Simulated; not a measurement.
# CsAs2: a trial structure relaxed

Where does CsAs2 go from the start given, MoSi2 (C11b) type (I4/mmm, No. 139)?

Program: an electronic-structure code. Level of theory: DFT PBE, scalar-relativistic, plane waves, PAW. These are calculated values, not measurements.

**1. Starting point**

It takes space group I4/mmm (No. 139, tetragonal). Conventional cell: a = 4.091 Å, b = 4.091 Å, c = 10.035 Å, α = 90.00°, β = 90.00°, γ = 90.00°. Cs (site symmetry 4/mmm) is surrounded by 10 As at 3.33 to 3.36 Å. As (site symmetry 4mm) is surrounded by 5 As at 3.31 to 3.36 Å and 5 Cs at 3.33 to 3.36 Å.

Structure file:

```
CELL_PARAMETERS angstrom
-2.04540 2.04540 5.01763
2.04540 -2.04540 5.01763
2.04540 2.04540 -5.01763
ATOMIC_POSITIONS crystal
Cs 0.00000 0.00000 0.00000
As 0.66500 0.66500 0.00000
As 0.33500 0.33500 0.00000
```

**2. A first look at the start**

File input.yaml:

```yaml
crystal:
  lattice:
    - [-2.0454047981, 2.0454047981, 5.0176336454]
    - [2.0454047981, -2.0454047981, 5.0176336454]
    - [2.0454047981, 2.0454047981, -5.0176336454]
  atoms:
    - { symbol: Cs, position: [0.0, 0.0, 0.0] }
    - { symbol: As, position: [0.665, 0.665, 0.0] }
    - { symbol: As, position: [0.335, 0.335, 0.0] }
basis:
  ecutwfc: 420
kpoints:
  mp_grid: { grid: [6, 6, 6] }
hamiltonian:
  xc: pbe
scf:
  occupations: { method: gaussian, width: 0.1 }
  lower_state_search: "off"
output:
  forces: true
  stress: true
  eigenvalues: true
```

Run with:

```bash
$ dft run input.yaml --threads 1 --pin off --max-ram 2560MiB --backend cpu --events-out ev --progress --plain --runs-dir out
```

What it wrote, cut to the lines that bear on the results:

```text
Warning: RAYON_NUM_THREADS=1 ignored (pool sized by the plan → 1); use --threads N
[...]
Pseudopotentials: kind: paw
Pseudopotential: Cs, paw, valence charge 9, recommended cutoff 420 eV (normal), Cs.paw
Pseudopotential: As, paw, valence charge 15, recommended cutoff 420 eV (normal), As.paw
Functional definition: PBE
[...]
Crystal: 3 atoms, lattice volume = 83.969 Å³
Basis set: ecut = 420 eV, 1677 PW (Γ), FFT grids on a1+a3, a2+a3, a3, exchange–correlation on 60×60×80 points (8 copies of the dense FFT grid, shifted against one another)
Bands: 24, of which v1, the nominal top of the filled ones, is band 20 counted from 1 (19 counted from 0)
Symmetry: 16 space group operations
Space group: I4/mmm (ITA 139), of the structure as read, at distance tolerance 4.4e-5 Å
k-points: 30 of 216
[...]
SCF iter   1: F=—  HF=-15380.908804 eV  |F-HF|=—  |Δ(HF+E_count)|=         —  Δρ=1.26e-3  dr2=1.41e-3  ethr=1.77e-3  ⟨swp⟩=7.3  Hψ=3152  notcnv=0
[...]
SCF iter   7: F=-15380.909651 eV  HF=-15380.909651 eV  |F-HF|=2.44e-8  |Δ(HF+E_count)|=   2.76e-7  Δρ=5.49e-6  dr2=5.01e-8  ethr=2.56e-10  ⟨swp⟩=3.9  Hψ=3271  notcnv=0
[...]
SCF converged after 7 iterations
Free energy (F): -15380.909651 eV
[...]
E sigma→0 (E₀):  -15380.900814 eV
Entropy (-TS):   -0.017674 eV (-5.891 meV/atom)
Fermi energy:    8.634566 eV
[...]
--- Forces (eV/Å), atoms counted from 1 ---
  atom   1  Cs     0.00000000     0.00000000    -0.00000000
  atom   2  As     0.00000000    -0.00000000     1.33534023
  atom   3  As     0.00000000     0.00000000    -1.33534023
[...]
--- Stress (GPa, compression-positive) ---
        3.450261       0.000000       0.000000
        0.000000       3.450261      -0.000000
        0.000000       0.000000       3.010585
  P = ⅓ Tr σ = 3.3037 GPa (33.037 kbar)
--- Band table (eV; the first three rows and the last of 30) ---
  k-point 0: bands = ["-26.9841", "-26.9813", "-26.9813", "-26.9809", "-26.9786", "-26.9786", "-26.9765", "-26.9746", "-26.9713", "-26.9693", "-12.7413", "-2.5321", "-0.7890", "0.6233", "0.6233", "0.8517", "5.5005", "7.3872", "7.3872", "10.1122", "10.1122", "10.6149", "11.3595", "13.4627"]
[...]
```

Run time: 3.5 s. Hardware: 1 thread of Arm Neoverse V2, shared host; peak memory 0.36 GiB.

The probe gives pressure 3.3 GPa, largest force 1.34 eV/Å, gap on this mesh none (metal). Stress or forces are large, so a loose relaxation on a coarse mesh comes first.

**3. Rough relaxation on the coarse mesh**

Changes to input.yaml since step 2:

```diff
@@ -22 +22,6 @@
   eigenvalues: true
+relax:
+  adjacent_minimum: "off"
+  f_tol: 0.04
+  max_steps: 70
+  cell: { stress_tol: 0.4 }
```

Run with:

```bash
$ dft run input.yaml --threads 1 --pin off --max-ram 2560MiB --backend cpu --events-out ev --progress --plain --runs-dir out
```

What it wrote:

```text
Warning: RAYON_NUM_THREADS=1 ignored (pool sized by the plan → 1); use --threads N
basis.fft_grid_basis auto: the FFT boxes are laid along the combinations [[1, 0, 1], [0, 1, 1], [0, 0, 1]] of the cell's own vectors, 4.091, 4.091 and 5.792 Å long. The dense box has 30×30×40 points. Along the cell's own vectors, as sized, it would have 40×40×40, 1.78 times as many. Of the 16 symmetry operations that the crystal satisfies within crystal.symmetry.tolerance (time reversal apart; of a slab, those that keep its plane) the dense box along the cell's own vectors carries 16, and the one as laid loses 12 of those. basis.fft_grid_basis: typed keeps the cell's own vectors: state it where this run's energies or levels are differenced outside the engine with another run's, or held beside a run that keeps those vectors.
Engine: dft, aarch64-unknown-linux-gnu
[... 4 set-up lines as earlier in the session ...]
  parameter kappa = 0.804
  parameter beta = 0.06672455060314922
  exchange = pbe_x(kappa = kappa, mu = beta*pi^2/3)
  correlation = pbe_c(beta = beta)
Crystal: 3 atoms, lattice volume = 83.969 Å³
Basis set: ecut = 420 eV, 1677 PW (Γ), FFT grids on a1+a3, a2+a3, a3, exchange–correlation on 60×60×80 points (8 copies of the dense FFT grid, shifted against one another)
Bands: 24, of which v1, the nominal top of the filled ones, is band 20 counted from 1 (19 counted from 0)
[... 2 set-up lines as earlier in the session ...]
k-points: 30 of 216
Non-local potential: Cs, projectors of the file, l = 0: 3, l = 1: 2, l = 2: 2, l = 3: 2
Non-local potential: As, projectors of the file, l = 0: 2, l = 1: 2, l = 2: 3, l = 3: 1
PAW form: soft (Blöchl's): semilocal exchange-correlation on the pseudo side does not see the compensation charge
PAW one-centre angular grid: Cs, 194 points (default); XC on 64 Gauss nodes
PAW one-centre angular grid: As, 590 points (default); XC on 64 Gauss nodes
Initial density: superposition of atomic densities (neutral atoms: chi_scale 0, normalization atom), corrected by the library's trained network
Initial wavefunctions: pseudopotential atomic-orbital guess
Functional: x = pbe(κ = 0.804, μ = 0.2195149727645171), c = pbe(β = 0.06672455060314922)
SCF iter   1: F=—  HF=-15380.908804 eV  |F-HF|=—  |Δ(HF+E_count)|=         —  Δρ=1.26e-3  dr2=1.41e-3  ethr=1.77e-3  ⟨swp⟩=7.3  Hψ=3152  notcnv=0
preconditioner: auto → Kerker (q_TF=auto, 2.401 Å⁻¹)  [metal: Δε(μ)=0.013 eV  Ē_g=8.800 eV  σ=0.100 eV  W_gap=0.07  n_scr=14 (ndim 8)  ℏωp=16.7 eV  f_vac=0.000  D(μ)=3.51/eV (n_scr^D=32)]
SCF iter   2: F=—  HF=-15380.909390 eV  |F-HF|=—  |Δ(HF+E_count)|=   5.86e-4  Δρ=7.99e-4  dr2=5.43e-4  ethr=3.61e-6  ⟨swp⟩=2.1  Hψ=1352  notcnv=0
SCF iter   3: F=—  HF=-15380.909731 eV  |F-HF|=—  |Δ(HF+E_count)|=   3.40e-4  Δρ=2.33e-4  dr2=1.11e-4  ethr=1.39e-6  ⟨swp⟩=2.0  Hψ=1301  notcnv=0
SCF iter   4: F=—  HF=-15380.909667 eV  |F-HF|=—  |Δ(HF+E_count)|=   6.41e-5  Δρ=1.31e-4  dr2=4.13e-5  ethr=2.85e-7  ⟨swp⟩=2.1  Hψ=1253  notcnv=0
SCF iter   5: F=—  HF=-15380.909654 eV  |F-HF|=—  |Δ(HF+E_count)|=   1.30e-5  Δρ=7.60e-5  dr2=1.44e-5  ethr=1.06e-7  ⟨swp⟩=2.0  Hψ=819  notcnv=0
SCF iter   6: F=—  HF=-15380.909652 eV  |F-HF|=—  |Δ(HF+E_count)|=   1.95e-6  Δρ=2.33e-5  dr2=1.30e-6  ethr=3.68e-8  ⟨swp⟩=2.1  Hψ=874  notcnv=0
SCF iter   7: F=-15380.909651 eV  HF=-15380.909651 eV  |F-HF|=2.45e-8  |Δ(HF+E_count)|=   2.74e-7  Δρ=5.48e-6  dr2=5.01e-8  ethr=2.56e-10  ⟨swp⟩=3.9  Hψ=3275  notcnv=0
SCF 1 converged in 7 iterations: F = -15380.909651 eV  dr2 = 5.01e-8
relax step   1: F+E_penalty+E_count = -15380.90965126 eV  Δ(F+E_penalty+E_count) = +0.000e0 eV  max|allowed force component| = 1.335e0 eV/Å  Δτ_max = 0.0000 Å  P = +3.304 GPa  Ω = 83.969 Å³  (7 SCF iters, dr2 threshold 1.00e-7 eV, accepted)
Crystal: 3 atoms, lattice volume = 88.350 Å³
Initial density: handed on by an earlier stage of this run
Initial wavefunctions: those handed on with the density
iter 1 solved again at ethr=2.55e-4 eV; its pass at ethr=3.10e-3 eV (dr2=9.95e-2 eV) is discarded
SCF iter   1: F=—  HF=-15381.569535 eV  |F-HF|=—  |Δ(HF+E_count)|=         —  Δρ=1.22e-2  dr2=1.00e-1  ethr=2.55e-4  ⟨swp⟩=1.0  Hψ=4407  notcnv=0
preconditioner: auto → Kerker (q_TF=auto, 2.381 Å⁻¹)  [metal: Δε(μ)=0.071 eV  Ē_g=8.812 eV  σ=0.100 eV  W_gap=0.37  n_scr=14 (ndim 8)  ℏωp=16.3 eV  f_vac=0.000  D(μ)=2.53/eV (n_scr^D=14)]
SCF iter   2: F=—  HF=-15381.552589 eV  |F-HF|=—  |Δ(HF+E_count)|=   1.69e-2  Δρ=6.97e-3  dr2=3.47e-2  ethr=2.55e-4  ⟨swp⟩=2.0  Hψ=792  notcnv=0
SCF iter   3: F=—  HF=-15381.545774 eV  |F-HF|=—  |Δ(HF+E_count)|=   6.81e-3  Δρ=8.63e-4  dr2=1.35e-3  ethr=8.89e-5  ⟨swp⟩=2.9  Hψ=1256  notcnv=0
SCF iter   4: F=—  HF=-15381.545907 eV  |F-HF|=—  |Δ(HF+E_count)|=   1.33e-4  Δρ=2.89e-4  dr2=1.88e-4  ethr=3.47e-6  ⟨swp⟩=3.0  Hψ=1341  notcnv=0
SCF iter   5: F=—  HF=-15381.545875 eV  |F-HF|=—  |Δ(HF+E_count)|=   3.20e-5  Δρ=1.50e-4  dr2=6.11e-5  ethr=4.82e-7  ⟨swp⟩=2.0  Hψ=1197  notcnv=0
SCF iter   6: F=—  HF=-15381.545868 eV  |F-HF|=—  |Δ(HF+E_count)|=   7.53e-6  Δρ=6.03e-5  dr2=8.30e-6  ethr=1.57e-7  ⟨swp⟩=2.2  Hψ=1278  notcnv=0
SCF iter   7: F=—  HF=-15381.545868 eV  |F-HF|=—  |Δ(HF+E_count)|=   9.52e-8  Δρ=2.00e-5  dr2=7.47e-7  ethr=2.13e-8  ⟨swp⟩=2.0  Hψ=916  notcnv=0
SCF iter   8: F=-15381.545868 eV  HF=-15381.545868 eV  |F-HF|=1.61e-8  |Δ(HF+E_count)|=   1.42e-7  Δρ=4.93e-6  dr2=3.18e-8  ethr=7.69e-10  ⟨swp⟩=6.2  Hψ=3025  notcnv=0
SCF 2 converged in 8 iterations: F = -15381.545868 eV  dr2 = 3.18e-8
relax step   2: F+E_penalty+E_count = -15381.54586789 eV  Δ(F+E_penalty+E_count) = -6.362e-1 eV  max|allowed force component| = 1.293e0 eV/Å  Δτ_max = 0.1950 Å  P = +1.258 GPa  Ω = 88.350 Å³  energy of the carried Pulay correction = -3.249e-4 eV  (8 SCF iters, dr2 threshold 3.00e-7 eV, accepted)
Crystal: 3 atoms, lattice volume = 91.167 Å³
Basis set: ecut = 420 eV, 1717 PW (Γ), FFT grids on a1+a3, a2+a3, a3, exchange–correlation on 60×60×80 points (8 copies of the dense FFT grid, shifted against one another)
iter 1 solved again at ethr=3.42e-4 eV; its pass at ethr=3.10e-3 eV (dr2=1.33e-1 eV) is discarded
SCF iter   1: F=—  HF=-15382.010213 eV  |F-HF|=—  |Δ(HF+E_count)|=         —  Δρ=1.20e-2  dr2=1.32e-1  ethr=3.42e-4  ⟨swp⟩=1.0  Hψ=4256  notcnv=0
preconditioner: auto → Kerker (q_TF=auto, 2.368 Å⁻¹)  [metal: Δε(μ)=0.053 eV  Ē_g=8.896 eV  σ=0.100 eV  W_gap=0.28  n_scr=22 (ndim 8)  ℏωp=16.0 eV  f_vac=0.000  D(μ)=3.15/eV (n_scr^D=32)]
SCF iter   2: F=—  HF=-15381.981239 eV  |F-HF|=—  |Δ(HF+E_count)|=   2.90e-2  Δρ=6.51e-3  dr2=4.20e-2  ethr=3.39e-4  ⟨swp⟩=2.1  Hψ=820  notcnv=0
SCF iter   3: F=—  HF=-15381.968929 eV  |F-HF|=—  |Δ(HF+E_count)|=   1.23e-2  Δρ=7.42e-4  dr2=4.97e-4  ethr=1.08e-4  ⟨swp⟩=3.0  Hψ=1415  notcnv=0
SCF iter   4: F=—  HF=-15381.969022 eV  |F-HF|=—  |Δ(HF+E_count)|=   9.30e-5  Δρ=1.97e-4  dr2=6.97e-5  ethr=1.28e-6  ⟨swp⟩=2.3  Hψ=1105  notcnv=0
SCF iter   5: F=—  HF=-15381.969006 eV  |F-HF|=—  |Δ(HF+E_count)|=   1.63e-5  Δρ=9.09e-5  dr2=1.53e-5  ethr=1.79e-7  ⟨swp⟩=2.0  Hψ=1300  notcnv=0
SCF iter   6: F=—  HF=-15381.969003 eV  |F-HF|=—  |Δ(HF+E_count)|=   3.49e-6  Δρ=4.72e-5  dr2=3.01e-6  ethr=3.91e-8  ⟨swp⟩=2.0  Hψ=1307  notcnv=0
SCF iter   7: F=—  HF=-15381.969003 eV  |F-HF|=—  |Δ(HF+E_count)|=   1.84e-8  Δρ=1.32e-5  dr2=5.36e-7  ethr=7.71e-9  ⟨swp⟩=2.1  Hψ=842  notcnv=0
SCF iter   8: F=-15381.969003 eV  HF=-15381.969003 eV  |F-HF|=3.86e-9  |Δ(HF+E_count)|=   3.29e-8  Δρ=4.61e-6  dr2=4.05e-8  ethr=7.69e-10  ⟨swp⟩=6.0  Hψ=2889  notcnv=0
SCF 3 converged in 8 iterations: F = -15381.969003 eV  dr2 = 4.05e-8
relax step   3: F+E_penalty+E_count = -15381.96900251 eV  Δ(F+E_penalty+E_count) = -4.231e-1 eV  max|allowed force component| = 1.733e-1 eV/Å  Δτ_max = 0.1918 Å  P = +0.602 GPa  Ω = 91.167 Å³  energy of the carried Pulay correction = -5.254e-4 eV  (8 SCF iters, dr2 threshold 3.00e-7 eV, accepted)
[... from here on, the SCF cycles and remarks between the steps are left out ...]
relax step   4: F+E_penalty+E_count = -15382.52582687 eV  Δ(F+E_penalty+E_count) = -5.568e-1 eV  max|allowed force component| = 3.607e-2 eV/Å  Δτ_max = 0.0412 Å  P = +0.216 GPa  Ω = 89.877 Å³  energy of the carried Pulay correction = -4.344e-4 eV  (7 SCF iters, dr2 threshold 3.00e-7 eV, accepted)
relax step   5: F+E_penalty+E_count = -15382.93875815 eV  Δ(F+E_penalty+E_count) = -4.129e-1 eV  max|allowed force component| = 6.740e-1 eV/Å  Δτ_max = 0.1358 Å  P = +1.195 GPa  Ω = 88.306 Å³  energy of the carried Pulay correction = -3.218e-4 eV  (8 SCF iters, dr2 threshold 3.00e-7 eV, accepted)
relax step   6: F+E_penalty+E_count = -15383.31256544 eV  Δ(F+E_penalty+E_count) = -3.738e-1 eV  max|allowed force component| = 7.715e-1 eV/Å  Δτ_max = 0.0040 Å  P = +1.138 GPa  Ω = 86.281 Å³  energy of the carried Pulay correction = -1.736e-4 eV  (8 SCF iters, dr2 threshold 3.00e-7 eV, accepted)
relax step   7: F+E_penalty+E_count = -15383.55767899 eV  Δ(F+E_penalty+E_count) = -2.451e-1 eV  max|allowed force component| = 4.346e-1 eV/Å  Δτ_max = 0.0962 Å  P = +0.635 GPa  Ω = 84.097 Å³  energy of the carried Pulay correction = -9.751e-6 eV  (7 SCF iters, dr2 threshold 3.00e-7 eV, accepted)
relax step   8: F+E_penalty+E_count = -15383.58380296 eV  Δ(F+E_penalty+E_count) = -2.612e-2 eV  max|allowed force component| = 2.490e-1 eV/Å  Δτ_max = 0.0467 Å  P = +0.657 GPa  Ω = 84.868 Å³  energy of the carried Pulay correction = -6.808e-5 eV  (6 SCF iters, dr2 threshold 3.00e-7 eV, accepted)
relax step   9: F+E_penalty+E_count = -15383.58904295 eV  Δ(F+E_penalty+E_count) = -5.240e-3 eV  max|allowed force component| = 5.776e-2 eV/Å  Δτ_max = 0.0170 Å  P = +0.129 GPa  Ω = 85.438 Å³  energy of the carried Pulay correction = -1.108e-4 eV  (6 SCF iters, dr2 threshold 3.00e-7 eV, accepted)
relax step  10: F+E_penalty+E_count = -15383.58962444 eV  Δ(F+E_penalty+E_count) = -5.815e-4 eV  max|allowed force component| = 1.376e-3 eV/Å  Δτ_max = 0.0039 Å  P = -0.088 GPa  Ω = 85.946 Å³  energy of the carried Pulay correction = -1.487e-4 eV  (5 SCF iters, dr2 threshold 2.08e-7 eV, accepted)
relax step  11: F+E_penalty+E_count = -15383.63473565 eV  Δ(F+E_penalty+E_count) = -4.511e-2 eV  max|allowed force component| = 2.358e-3 eV/Å  Δτ_max = 0.0000 Å  P = +0.584 GPa  Ω = 85.946 Å³  stress off target by 1.83e0 GPa  SCF on the basis re-selected at this cell (its energy is not comparable with the rows above)  (6 SCF iters)
relax step  12: F+E_penalty+E_count = -15383.64505017 eV  Δ(F+E_penalty+E_count) = -1.031e-2 eV  max|allowed force component| = 1.230e-2 eV/Å  Δτ_max = 0.0039 Å  P = +0.224 GPa  Ω = 87.091 Å³  energy of the carried Pulay correction = -8.300e-5 eV  (6 SCF iters, dr2 threshold 3.00e-7 eV, accepted)
iter 1 solved again at ethr=4.49e-7 eV; its pass at ethr=3.10e-3 eV (dr2=1.75e-4 eV) is discarded
SCF iter   1: F=—  HF=-15383.645114 eV  |F-HF|=—  |Δ(HF+E_count)|=         —  Δρ=1.92e-5  dr2=2.41e-7  ethr=4.49e-7  ⟨swp⟩=2.7  Hψ=4875  notcnv=0
eigensolver tolerance schedule: the retry pair's looser diagonalisation over-reported the residual by 724.26 of it (diagonalisation noise at 0.12 of the residual, at the tolerance the schedule requests for it); recorded, not acted on — ethr = c·dr2/N_el stays at c = 1.0e-1
preconditioner: auto → Kerker (q_TF=auto, 2.386 Å⁻¹)  [metal: Δε(μ)=0.082 eV  Ē_g=9.589 eV  σ=0.100 eV  W_gap=0.44  n_scr=20 (ndim 8)  ℏωp=16.4 eV  f_vac=0.002  D(μ)=1.15/eV (n_scr^D=2)]
SCF iter   2: F=—  HF=-15383.645135 eV  |F-HF|=—  |Δ(HF+E_count)|=   2.12e-5  Δρ=1.21e-5  dr2=1.33e-7  ethr=6.18e-10  ⟨swp⟩=2.9  Hψ=1419  notcnv=0
SCF iter   3: F=—  HF=-15383.645136 eV  |F-HF|=—  |Δ(HF+E_count)|=   6.73e-7  Δρ=3.23e-6  dr2=2.22e-8  ethr=3.42e-10  ⟨swp⟩=2.1  Hψ=998  notcnv=0
SCF iter   4: F=—  HF=-15383.645136 eV  |F-HF|=—  |Δ(HF+E_count)|=   2.84e-8  Δρ=2.15e-6  dr2=5.67e-9  ethr=5.70e-11  ⟨swp⟩=2.0  Hψ=1302  notcnv=0
SCF iter   5: F=-15383.645136 eV  HF=-15383.645136 eV  |F-HF|=8.46e-10  |Δ(HF+E_count)|=   3.39e-8  Δρ=4.82e-7  dr2=1.15e-9  ethr=4.92e-12  ⟨swp⟩=4.3  Hψ=2576  notcnv=0
SCF 13 converged in 5 iterations: F = -15383.645136 eV  dr2 = 1.15e-9
relax step  13: F+E_penalty+E_count = -15383.64513604 eV  Δ(F+E_penalty+E_count) = -8.587e-5 eV  max|allowed force component| = 1.225e-2 eV/Å  Δτ_max = 0.0000 Å  P = +0.223 GPa  Ω = 87.091 Å³  stress off target by 2.75e-1 GPa  SCF on the basis re-selected at this cell (its energy is not comparable with the rows above)  (5 SCF iters)
basis re-selected at this cell: Δ(F+E_penalty+E_count) = -8.587e-5 eV, ΔP = -0.001 GPa vs the last step (what re-selecting the basis moved, of the pressure what is left beyond the Pulay correction that the steps carried, after the strain that the cell walked since its last selection, with what the two solves' SCF thresholds leave and, on support functions, any second-order correction that the steps lacked; it is no measure of the basis error at this ecutwfc). This SCF's stress stands 2.75e-1 GPa from its target on what of the cell is left free (relax.cell.stress_tol is 4.00e-1 GPa) and its largest allowed force component is 1.22e-2 eV/Å (relax.f_tol is 4.00e-2 eV/Å): within both
SCF converged after 5 iterations
Free energy (F): -15383.645136 eV
Harris-Foulkes:  -15383.645136 eV  (|F-HF|=8.46e-10)
Internal energy: -15383.639396 eV  (E = F + TS)
E sigma→0 (E₀):  -15383.642266 eV
Entropy (-TS):   -0.005740 eV (-1.913 meV/atom)
Fermi energy:    9.082625 eV
--- Per-component energies (eV) ---
  E_band       = -524.212178
  E_kinetic    = 347.927461
  E_local      = -4776.402901  (includes V_loc(G=0)·N_el)
  E_nonlocal   = -1311.287406
  E_hartree    = 2528.243899
  E_xc         = -333.206764
  E_vxc        = -285.586947  (∫ρ·V_xc dr)
  E_paw        = -8736.224814  (= ΣΔE_a)
  E_vpaw       = 444.651158  (= ΣTr[D̂ρ^β])
  E_aug_tail   = 0.000012  (compensation charges beyond the density's cutoff)
  E_ewald      = -3102.688883
  E_smearing   = -0.005740  (= −TS)
  E_closure    = -0.000000  (closes the sum)
  Σ components = -15383.645136   (vs F -15383.645136, Δ=0.00e0)
--- Forces (eV/Å), atoms counted from 1 ---
  atom   1  Cs    -0.00000000     0.00000000     0.00000000
  atom   2  As    -0.00000000     0.00000000     0.01224886
  atom   3  As     0.00000000    -0.00000000    -0.01224886
  max |Σ_I F_I| component: 1.73e-18 eV/Å
--- Stress (GPa, compression-positive) ---
        0.197049       0.000000       0.000000
        0.000000       0.197049       0.000000
       -0.000000      -0.000000       0.274504
  P = ⅓ Tr σ = 0.2229 GPa (2.229 kbar)
--- Band table (eV; the first three rows and the last of 30) ---
  k-point 0: bands = ["-26.7987", "-26.7759", "-26.7305", "-26.7027", "-26.6465", "-26.6465", "-26.6395", "-26.6395", "-26.6120", "-26.6031", "-13.8920", "-4.2973", "-1.0128", "0.1798", "0.1798", "1.8564", "6.6866", "6.6866", "7.5027", "7.8844", "11.2141", "12.2741", "13.1124", "13.2692"]
  k-point 1: bands = ["-26.7893", "-26.7690", "-26.7349", "-26.7198", "-26.6467", "-26.6439", "-26.6434", "-26.6394", "-26.6059", "-26.6006", "-13.7799", "-3.7642", "-0.7710", "-0.3310", "-0.2799", "0.8763", "5.5576", "6.2802", "8.1765", "10.0772", "10.5845", "11.9944", "13.0846", "13.3435"]
  k-point 2: bands = ["-26.7678", "-26.7550", "-26.7451", "-26.7436", "-26.6476", "-26.6474", "-26.6408", "-26.6396", "-26.6019", "-26.6010", "-13.5515", "-2.3032", "-1.0442", "-0.9963", "-0.5288", "-0.1676", "4.1306", "5.8643", "6.9307", "8.2800", "11.6254", "11.8773", "12.2337", "13.2169"]
  k-point 29: bands = ["-26.7987", "-26.7759", "-26.7305", "-26.7027", "-26.6465", "-26.6465", "-26.6395", "-26.6395", "-26.6119", "-26.6031", "-13.8902", "-4.4505", "-0.3927", "0.1744", "0.1744", "1.4375", "6.5320", "6.7619", "6.7619", "9.1270", "10.3975", "11.0351", "12.8235", "12.8235"]
--- Relaxed structure (11 steps of the walk, 11 accepted, 2 SCFs on fresh bases) ---
  F+E_penalty+E_count = -15383.64513604 eV   max|allowed force component| = 1.225e-2 eV/Å   (the final SCF, on the basis selected at the relaxed cell)
  cell:  # Å, volume = 87.0915 Å³
    - [-1.8356547837041055, 1.8356547837041055, 6.461503449133445]
    - [1.8356547837041055, -1.8356547837041055, 6.461503449133445]
    - [1.8356547837041055, 1.8356547837041055, -6.461503449133445]
  atoms:
    - { symbol: Cs, position: [-9.219344408518913e-19, -9.219344408518913e-19, 7.42665788128433e-35] }
    - { symbol: As, position: [0.7157343482527737, 0.7157343482527737, -4.2396760525532583e-35] }
    - { symbol: As, position: [0.2842656517472263, 0.2842656517472263, -3.222202467526941e-35] }
```

It took 52 s on 1 thread of Arm Neoverse V2, shared host; peak memory 0.38 GiB.

Relaxation path:

| step | energy from step 1 (eV/cell) | largest force component (eV/Å) | pressure (GPa) | volume (Å³) |
| --- | --- | --- | --- | --- |
| 1 | 0.0000 | 1.3353 | 3.30 | 83.97 |
| 2 | -0.6362 | 1.2927 | 1.26 | 88.35 |
| 3 | -1.0594 | 0.1733 | 0.60 | 91.17 |
| 4 | -1.6162 | 0.0361 | 0.22 | 89.88 |
| 5 | -2.0291 | 0.6740 | 1.19 | 88.31 |
| 6 | -2.4029 | 0.7715 | 1.14 | 86.28 |
| 7 | -2.6480 | 0.4346 | 0.63 | 84.10 |
| 8 | -2.6742 | 0.2490 | 0.66 | 84.87 |
| 9 | -2.6794 | 0.0578 | 0.13 | 85.44 |
| 10 | -2.6800 | 0.0014 | -0.09 | 85.95 |
| 11 | -2.7251 | 0.0024 | 0.58 | 85.95 |
| 12 | -2.7354 | 0.0123 | 0.22 | 87.09 |
| 13 | -2.7355 | 0.0122 | 0.22 | 87.09 |

Step 1 is the start. Steps 11, 13 each repeat the geometry before them on a plane-wave basis chosen anew, so the energy can jump there without any move.

Lengths and angles in the start's conventional setting:

|  | before | after | change |
| --- | --- | --- | --- |
| a (Å) | 4.091 | 3.671 | -10.3 % |
| b (Å) | 4.091 | 3.671 | -10.3 % |
| c (Å) | 10.035 | 12.923 | +28.8 % |
| volume (Å³/atom) | 27.99 | 29.03 | +3.7 % |
| shortest distance (Å) | 3.312 | 2.743 | -17.2 % |
| space group (0.01 Å) | I4/mmm | I4/mmm | same |

Forces and stress were held to the start's 16 operations: a distortion of lower symmetry was not tested.

(Continued in part 2 of 2.)
